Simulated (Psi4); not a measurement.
# MoO3 (SMILES [O]=[Mo](=[O])=[O]) at BHLYP/def2-SVPD (core potential)

What is the vertical singlet–triplet gap of MoO3 at BHLYP/def2-SVPD (core potential)? 

The results are computed with Psi4 1.11.

## Step 1: The molecule

MoO3: 4 atoms, total charge 0, spin state singlet. As SMILES, `[O]=[Mo](=[O])=[O]`. Geometry: relaxed at PBE0-D4/def2-TZVP.

Bond lengths: O1–Mo2 1.692 Å, Mo2–O3 1.692 Å, Mo2–O4 1.692 Å. Angles: O1–Mo2–O3 110.3°, O1–Mo2–O4 110.3°, O3–Mo2–O4 110.3°.

## Step 2: A single-point energy at BHLYP/def2-SVPD (core potential)

Input file run.py:

```python
import psi4

psi4.set_memory(1600000000)
psi4.set_num_threads(1)
psi4.set_output_file('moo3.out', False)

geom = psi4.geometry("""
O
Mo 1 1.692151
O 2 1.692167 1 110.29086
O 2 1.69207 1 110.28925 3 -122.06303
symmetry c1
no_reorient
no_com
""")

psi4.set_options({
    'basis': 'def2-SVPD',
    'puream': True,
    'e_convergence': 1e-09,
    'd_convergence': 1e-08,
    'scf_type': 'pk',
    'dft_radial_points': 99,
    'dft_spherical_points': 590,
})

e, wfn = psi4.energy('bhhlyp', molecule=geom, return_wfn=True)
psi4.oeprop(wfn, 'DIPOLE', 'LOWDIN_CHARGES', 'WIBERG_LOWDIN_INDICES', title='BHHLYP')
print('E =', round(e, 9))
```

Launch:

```sh
$ python run.py
```

moo3.out:

```text
[...]
    !!!  WARNING: ECP capability is in beta. Please check occupations closely.  !!!
[...]
  Running in c1 symmetry.
[...]
  Nuclear repulsion =  141.662141978106575
[...]
  Multiplicity = 1
[...]
  Nalpha       = 19
  Nbeta        = 19
[...]
    Number of basis functions: 103
[...]
   @RKS iter   1:  -292.27803347333111   -3.02876e-02   1.60573e-02 ADIIS/DIIS
[...]
   @RKS iter  16:  -293.48065198982272   -5.00222e-12   6.66168e-09 DIIS
[...]
    Orbital Energies [Eh]
    ---------------------
    Doubly Occupied:
       1A    -19.730374     2A    -19.730358     3A    -19.730339
       4A     -2.921730     5A     -1.872703     6A     -1.872689
       7A     -1.857728     8A     -1.062465     9A     -1.043725
      10A     -1.043708    11A     -0.534360    12A     -0.534355
      13A     -0.499302    14A     -0.499283    15A     -0.498249
      16A     -0.411627    17A     -0.400746    18A     -0.400741
      19A     -0.398362
[...]
  @RKS Final Energy:  -293.48065198982272
   => Energetics <=
    Nuclear Repulsion Energy =            141.6621419781065754
    One-Electron Energy =                -707.7252391259160049
    Two-Electron Energy =                 289.9810070188518694
    DFT Exchange-Correlation Energy =     -17.3985618608651507
    Empirical Dispersion Energy =           0.0000000000000000
    VV10 Nonlocal Energy =                  0.0000000000000000
    Total Energy =                       -293.4806519898227180
[...]
 Multipole Moments:
 ------------------------------------------------------------------------------------
     Multipole            Electronic (a.u.)      Nuclear  (a.u.)        Total (a.u.)
 ------------------------------------------------------------------------------------
 L = 1.  Multiply by 2.5417464519 to convert [e a0] to [Debye]
 Dipole X            :         11.4415378           -9.7442940            1.6972438
 Dipole Y            :          6.3347522           -5.3948856            0.9398666
 Dipole Z            :          4.4116037           -3.7570989            0.6545048
 Magnitude           :                                                    2.0475259
[...]
```

The script printed:

```text
E = -293.48065199
```

Run time: 26 s. Hardware: 1 thread of Intel Xeon Platinum 8259CL at 2.50GHz (Skylake/Cascade Lake), shared host; peak memory 0.63 GiB.

## Step 3: The triplet at the same level

Input file moo3.dat:

```
memory 1.6 GB

molecule {
  0 3
  O     -0.968000    -0.149800     1.262500
  Mo    -0.138100    -0.336500    -0.200300
  O      1.507000    -0.607600     0.088800
  O     -0.345200     1.033600    -1.171400
  units angstrom
  symmetry c1
}

set basis def2-SVPD
set reference uks
set puream true
set e_convergence 1e-09
set d_convergence 1e-08
set scf_type pk
set dft_radial_points 99
set dft_spherical_points 590
set maxiter 100

energy_value, wavefunction = energy("bhhlyp", return_wfn=True)
oeprop(wavefunction, "LOWDIN_CHARGES", "MAYER_INDICES", "MULLIKEN_CHARGES", title="BHHLYP")
```

Launch:

```sh
$ psi4 -i moo3.dat -o moo3.out -n 1
```

moo3.out, cut to the lines that bear on the results:

```text
[...]
    !!!  WARNING: ECP capability is in beta. Please check occupations closely.  !!!
[...]
  Running in c1 symmetry.
[...]
  Nuclear repulsion =  141.662163783728460
[...]
  Multiplicity = 3
[...]
  Nalpha       = 20
  Nbeta        = 18
[...]
    Number of basis functions: 103
[...]
   @UKS iter   1:  -292.58034735250487   -3.22129e-01   1.29895e-02 ADIIS/DIIS
[...]
   @UKS iter  36:  -293.41570779092837   -1.05160e-11   8.92244e-09 DIIS
[...]
   @S^2 Observed:                2.083191309E+00
[...]
  @UKS Final Energy:  -293.41570779092837
   => Energetics <=
    Nuclear Repulsion Energy =            141.6621637837284595
    One-Electron Energy =                -707.1421816054780720
    Two-Electron Energy =                 289.4617645219115616
    DFT Exchange-Correlation Energy =     -17.3974544910903610
    Empirical Dispersion Energy =           0.0000000000000000
    VV10 Nonlocal Energy =                  0.0000000000000000
    Total Energy =                       -293.4157077909283657
[...]
 Multipole Moments:
 ------------------------------------------------------------------------------------
     Multipole            Electronic (a.u.)      Nuclear  (a.u.)        Total (a.u.)
 ------------------------------------------------------------------------------------
 L = 1.  Multiply by 2.5417464519 to convert [e a0] to [Debye]
 Dipole X            :         -4.4159607            4.4055885           -0.0103722
 Dipole Y            :        -10.0519359            9.3146935           -0.7372423
 Dipole Z            :         -6.5999105            5.6567727           -0.9431377
 Magnitude           :                                                    1.1971394
[...]
  Mulliken Charges: (a.u.)
   Center  Symbol    Alpha    Beta     Spin     Total
       1     O     4.38973  4.43453 -0.04480 -0.82427
       2    MO     6.27215  5.61099  0.66116  2.11686
       3     O     4.66925  3.97692  0.69233 -0.64617
       4     O     4.66887  3.97756  0.69131 -0.64643
   Total alpha = 20.00000, Total beta = 18.00000, Total charge = -0.00000
  Lowdin Charges: (a.u.)
   Center  Symbol    Alpha    Beta     Spin     Total
       1     O     4.27504  4.27866 -0.00363 -0.55370
       2    MO     6.63733  6.02297  0.61436  1.33971
[...]
```

It took 73 s on 1 thread of Intel Xeon Platinum 8259CL at 2.50GHz (Skylake/Cascade Lake), shared host; peak memory 0.63 GiB.

## Step 4: Summary of results

At BHLYP/def2-SVPD (core potential):

| quantity | value |
| --- | --- |
| singlet: total energy | -293.48065 Eh |
| singlet: dipole moment | 5.20 D |
| singlet: HOMO energy | -10.84 eV |
| singlet: LUMO energy | -4.27 eV |
| singlet: HOMO–LUMO gap | 6.57 eV |
| triplet: total energy | -293.41571 Eh |
| triplet: dipole moment | 3.04 D |
| triplet: HOMO energy (highest over α and β) | -8.50 eV |
| triplet: LUMO energy (lowest over α and β) | -5.47 eV |
| triplet: ⟨S²⟩ | 2.083 |
| vertical energy of the triplet above the singlet | 1.767 eV |

What this shows: At this shape the triplet lies 1.77 eV (171 kJ/mol) above the singlet.
